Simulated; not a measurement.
# CH5BClN: molecular dynamics, part 2 of 2

Purpose: to follow the molecule's vibrations and see whether its bonds hold. The start is relaxed first. Runs: 150 steps of 0.25 fs at constant energy, with velocities drawn for 200 K; 150 steps of 0.5 fs under a Langevin thermostat, set from 2000 K to 10 K by a schedule. SMILES of the start: CB(N)Cl.

RKS PBE0-D4/def2-SVP.

**7. Run 2**

150 steps of 0.5 fs under a Langevin thermostat, set from 2000 K to 10 K by a schedule, from the relaxed start.

The input, input.yaml:

```yaml
crystal:
  periodic: [false, false, false]
  atoms:
    - { symbol: B, position_ang: [0.106326, 0.176117, 0.015999] }
    - { symbol: C, position_ang: [0.027839, -0.089194, 1.560849] }
    - { symbol: H, position_ang: [-0.820779, -0.753039, 1.793025] }
    - { symbol: H, position_ang: [0.942492, -0.539844, 1.975622] }
    - { symbol: H, position_ang: [-0.166769, 0.852919, 2.099209] }
    - { symbol: "N", position_ang: [1.225528, -0.103147, -0.763931] }
    - { symbol: H, position_ang: [2.069866, -0.501747, -0.375876] }
    - { symbol: H, position_ang: [1.261396, 0.076156, -1.758843] }
    - { symbol: Cl, position_ang: [-1.3118, 0.881779, -0.819554] }
basis:
  gaussian: { orbitals: def2-SVP }
hamiltonian:
  xc: pbe0
  dispersion: d4
md:
  timestep: 0.5
  n_steps: 150
  ensemble: nvt_langevin
  temperature: 2000.0
  initial_velocities: maxwell_boltzmann
  seed: 255687
  friction: 0.05
  temperature_schedule:
    - { n_steps: 37, end_temperature: 2000.0 }
    - { n_steps: 113, end_temperature: 10.0 }
```

Started as:

```console
> dft run input.yaml --threads 1 --pin off --max-ram 2048MiB --backend cpu --events-out ev --progress --plain --runs-dir out
```

Output (excerpt; [...] marks lines left out):

```text
Warning: RAYON_NUM_THREADS=1 ignored (pool sized by the plan → 1); use --threads N
[...]
Functional definition: PBE0
[...]
935 factors; integrals over basis functions are off by at most 4.0e-4 eV
[...]
mean field -15796.02851839 eV, -580.4933411181 hartree, gradient 3.0e-5 eV, S^2 0.000000; 0 other end points of the search recorded, 0 dependent functions left out
[...]
reference -15796.02854101 eV, -580.4933419495 hartree; 20, 20 occupied and 65, 65 virtual orbitals, 935 factors
md step     0: t =     0.00 fs  T =  1777.8 K (target 2000.0 K)  F+E_penalty+E_count = -15796.16067838 eV  E_kin = 2.068160 eV  (25 SCF iters)
[...]
md step    18: t =     9.00 fs  T =  1157.4 K (target 2000.0 K)  F+E_penalty+E_count = -15795.28113268 eV  E_kin = 1.346452 eV  (30 SCF iters, 3 dispersion substeps)
[...]
md step    36: t =    18.00 fs  T =  1682.7 K (target 2000.0 K)  F+E_penalty+E_count = -15795.30388423 eV  E_kin = 1.957515 eV  (30 SCF iters, 3 dispersion substeps)
[...]
md step    54: t =    27.00 fs  T =  1747.2 K (target 1709.4 K)  F+E_penalty+E_count = -15795.72609148 eV  E_kin = 2.032547 eV  (31 SCF iters, 3 dispersion substeps)
[...]
md step    72: t =    36.00 fs  T =  1108.1 K (target 1392.4 K)  F+E_penalty+E_count = -15795.28289271 eV  E_kin = 1.289130 eV  (30 SCF iters, 3 dispersion substeps)
md step    73: t =    36.50 fs  T =  1131.9 K (target 1374.8 K)  F+E_penalty+E_count = -15795.27425356 eV  E_kin = 1.316750 eV  (30 SCF iters, 3 dispersion substeps)
md step    74: t =    37.00 fs  T =  1205.0 K (target 1357.2 K)  F+E_penalty+E_count = -15795.32962163 eV  E_kin = 1.401796 eV  (30 SCF iters, 3 dispersion substeps)
```

**8. The log goes on: dynamics from the start**

The log, continued (excerpt; [...] marks lines left out):

```text
md step    75: t =    37.50 fs  T =  1100.6 K (target 1339.6 K)  F+E_penalty+E_count = -15795.42724594 eV  E_kin = 1.280403 eV  (30 SCF iters, 3 dispersion substeps)
[...]
md step    94: t =    47.00 fs  T =  1007.7 K (target 1005.0 K)  F+E_penalty+E_count = -15795.40611445 eV  E_kin = 1.172284 eV  (30 SCF iters, 3 dispersion substeps)
[...]
md step   113: t =    56.50 fs  T =  1032.1 K (target 670.4 K)  F+E_penalty+E_count = -15795.45575449 eV  E_kin = 1.200650 eV  (30 SCF iters, 3 dispersion substeps)
[...]
md step   132: t =    66.00 fs  T =   325.9 K (target 335.8 K)  F+E_penalty+E_count = -15795.07773195 eV  E_kin = 0.379159 eV  (31 SCF iters, 3 dispersion substeps)
[...]
md step   149: t =    74.50 fs  T =   480.0 K (target 36.4 K)  F+E_penalty+E_count = -15795.70519051 eV  E_kin = 0.558416 eV  (31 SCF iters, 3 dispersion substeps)
[...]
Total energy: -15795.71308862 eV, -580.4817492877 hartree
Atom 0 at     0.009792    -0.066659    -0.222574 Å, force    -0.056139     1.128327    -0.307835 eV/Å
Atom 1 at     0.248919    -0.129361     1.321591 Å, force     1.127435     1.299251    -0.035839 eV/Å
Atom 2 at    -0.655210    -0.090605     1.897801 Å, force    -0.913299    -0.572241     0.457259 eV/Å
Atom 3 at     0.865442    -1.026762     1.508807 Å, force     0.003446     0.314383     0.599952 eV/Å
Atom 4 at     0.748650     0.856506     1.706352 Å, force    -0.246564    -1.673201    -0.911218 eV/Å
Atom 5 at     0.965199    -0.541516    -1.158820 Å, force    -1.134334     0.001092     2.416518 eV/Å
Atom 6 at     1.605990    -1.303429    -0.973891 Å, force     0.082974     0.256190     0.099142 eV/Å
Atom 7 at     0.768029    -0.375594    -2.093015 Å, force    -0.247108     0.148550    -2.412681 eV/Å
Atom 8 at    -1.491044     0.922252    -0.781783 Å, force     1.383589    -0.902352     0.094701 eV/Å
Dipole moment:     0.458758    -0.375551    -0.073020 e Å
```

Wall time 8.7 min (1 thread of Arm Neoverse V1, shared host); peak memory 0.16 GiB.

**9. Frames and traces**

The trajectory, every 11 steps (energies from step 0):

```tsv
time (fs)	T (K)	potential energy change (meV/atom)
0.0	1778	0.0
5.5	688	98.2
11.0	1539	99.8
16.5	1243	96.9
22.0	1529	93.4
27.5	1800	53.7
33.0	954	105.8
38.5	1184	72.9
44.0	895	110.8
49.5	1009	51.7
55.0	822	102.4
60.5	900	87.4
66.0	326	120.3
71.5	552	64.4
75.0	475	49.7
```

time (fs), T (K) and a bar:
```
      0.0       1778 ##############################
      3.5        828 ##########
      6.5        888 ###########
     10.0       1209 ##################
     13.0       1181 #################
     16.5       1243 ###################
     19.5       1479 #######################
     23.0       1799 ##############################
     26.0       1416 ######################
     29.5       1338 #####################
     32.5        893 ###########
     36.0       1108 ################
     39.0       1123 ################
     42.5        432 ##
     45.5        875 ###########
     49.0       1003 ##############
     52.0        854 ###########
     55.5        834 ##########
     58.5       1193 ##################
     62.0        588 #####
     65.0        335 
     68.5        444 ##
     71.5        552 ####
     75.0        475 ###
```

**10. Positions and forces**

Positions (Å) and forces (eV/Å):

```xyz
9
time_fs=9.5 T=1065 dE=0.9295
B     0.182    0.107    0.050   -1.625    0.633   -1.269
C     0.009   -0.214    1.534   -1.069    2.389    1.015
H    -1.003   -0.536    1.783   -0.123   -1.007   -0.123
H     0.807   -0.681    2.081    0.449   -0.703    0.260
H    -0.143    0.804    2.026    0.624   -0.529   -0.471
N     1.267   -0.110   -0.769   -3.059    2.421   -5.095
H     2.147   -0.462   -0.718    3.112   -1.563    1.330
H     1.183    0.175   -1.850   -0.210   -0.638    3.356
Cl   -1.377    0.954   -0.835    1.901   -1.002    0.996
9
time_fs=19.0 T=1327 dE=0.8756
B     0.085    0.152   -0.054    0.499   -1.003   -0.579
C    -0.026   -0.289    1.483   -0.133    2.133   -0.402
H    -1.085   -0.667    1.487    0.736    0.312    0.889
H     0.722   -1.004    1.913   -0.527    0.374   -0.546
H     0.116    0.752    2.026   -0.749   -1.986   -0.474
N     1.203   -0.187   -0.888   -7.084    3.770   -2.367
H     1.983   -0.575   -0.552    3.993   -1.914    1.109
H     1.009    0.119   -1.885    1.348   -0.864    1.541
Cl   -1.461    0.965   -0.861    1.916   -0.821    0.829
9
time_fs=28.0 T=1599 dE=0.5865
B    -0.015    0.098   -0.131    0.712    0.875   -1.893
C     0.083   -0.286    1.361   -3.118    2.730    0.959
H    -0.956   -0.689    1.462    0.494   -0.308    0.462
H     0.777   -1.061    1.372    1.624   -1.582    1.005
H     0.111    0.550    2.183    0.440   -1.513   -1.572
N     1.060   -0.295   -0.976   -1.127    0.569   -1.238
H     1.843   -0.670   -0.501    1.040   -0.552    0.436
H     1.222   -0.255   -2.009   -0.684    0.200    1.455
Cl   -1.441    0.957   -0.877    0.619   -0.419    0.386
9
time_fs=37.5 T=1101 dE=0.7334
B    -0.072    0.046   -0.212    1.771    0.261    0.122
C     0.141   -0.199    1.274   -2.179   -4.438   -0.904
H    -0.795   -0.629    1.723    0.744    0.456    0.106
H     0.933   -0.958    1.337   -0.239   -0.728   -0.008
H     0.588    0.475    1.854    1.265    4.087    2.706
N     0.993   -0.339   -1.014    0.991   -0.323    0.067
H     1.915   -0.554   -0.591   -1.081   -0.061   -0.607
H     0.978   -0.257   -2.008    0.232    0.178   -0.726
Cl   -1.384    0.939   -0.853   -1.503    0.567   -0.756
9
time_fs=47.0 T=1008 dE=0.7546
B    -0.094    0.036   -0.204    2.957   -0.802   -0.868
C     0.238   -0.186    1.307   -3.115   -3.450    0.044
H    -0.790   -0.455    1.818    2.029    0.576   -0.399
H     1.006   -0.967    1.547   -0.626    0.393   -0.335
H     0.592    0.721    1.635    0.812    2.760    1.442
N     0.947   -0.330   -1.098    0.355   -0.484    2.754
H     1.840   -0.553   -0.673   -0.177   -0.425    0.617
H     1.206   -0.217   -2.020   -0.613    0.760   -2.895
Cl   -1.410    0.928   -0.828   -1.622    0.671   -0.360
9
time_fs=56.0 T=951 dE=0.7802
B    -0.002    0.003   -0.280   -3.319    1.098    4.472
C     0.217   -0.193    1.339    0.891    2.273   -0.428
H    -0.641   -0.138    2.075    0.693   -0.924   -0.880
H     1.116   -0.872    1.575   -1.464    0.723    0.100
H     0.605    0.911    1.514   -0.151   -1.696   -0.184
N     0.952   -0.399   -1.091    3.056   -2.426   -0.368
H     1.611   -1.101   -0.664   -0.600    1.239   -1.231
H     1.012   -0.148   -2.042    0.329   -0.077   -1.344
Cl   -1.469    0.934   -0.792    0.565   -0.210   -0.137
9
time_fs=65.5 T=305 dE=1.1119
B    -0.031    0.007   -0.186    1.458   -1.803   -1.553
C     0.182   -0.152    1.348    3.754    1.151    0.941
H    -0.500   -0.274    2.210   -0.387    0.668   -0.744
H     1.067   -0.820    1.653   -1.071    0.281   -0.863
H     0.850    0.877    1.401   -1.847   -1.689    0.441
N     1.023   -0.517   -1.153   -2.146    0.522    3.065
H     1.611   -1.367   -1.104   -0.639    0.920    0.588
H     0.855   -0.268   -2.083   -0.250    0.428   -1.928
Cl   -1.498    0.923   -0.777    1.126   -0.478    0.052
9
time_fs=75.0 T=475 dE=0.4476
B     0.010   -0.067   -0.223   -0.056    1.128   -0.308
C     0.249   -0.129    1.322    1.127    1.299   -0.036
H    -0.655   -0.091    1.898   -0.913   -0.572    0.457
H     0.865   -1.027    1.509    0.003    0.314    0.600
H     0.749    0.857    1.706   -0.247   -1.673   -0.911
N     0.965   -0.541   -1.159   -1.134    0.001    2.417
H     1.606   -1.303   -0.974    0.083    0.256    0.099
H     0.768   -0.376   -2.093   -0.247    0.148   -2.413
Cl   -1.491    0.922   -0.782    1.384   -0.902    0.095
```

On run 2: Under a schedule from 2000 to 10 K over 75 fs, the atoms average 508 K over the last tenth of the run. Such a rate, of order 10^16 K/s, is far beyond any furnace or quench, and the atoms lag the set-point. The bonding pattern survives the run.

**11. What came out**

This closing draws on all 2 parts.

| quantity | value |
| --- | --- |
| relaxation of the start | 11 moves, 1.604 eV lower |
| run 1: length | 150 steps of 0.25 fs |
| run 1: temperature, first and last step | 200 and 113 K |
| run 1: temperature, second half | mean 102 K, from 51 to 155 K |
| run 1: potential energy, second half | +10 meV/atom from this run's first step |
| run 1: largest change of the total energy | 0.03 meV/atom |
| run 1: bonds formed or broken | 0 |
| run 2: length | 150 steps of 0.5 fs |
| run 2: temperature, first and last step | 1778 and 475 K |
| run 2: temperature, second half | mean 754 K, from 305 to 1291 K |
| run 2: potential energy, second half | +90 meV/atom from this run's first step |
| run 2: bonds formed or broken | 0 |

In words: Mean temperatures of the second halves: 102 K, 754 K. No bond formed or broke in any run. A run of 75 fs with 9 atoms shows the motion but fixes no equilibrium value. The nuclei move classically, without zero-point motion, which matters most for hydrogen.
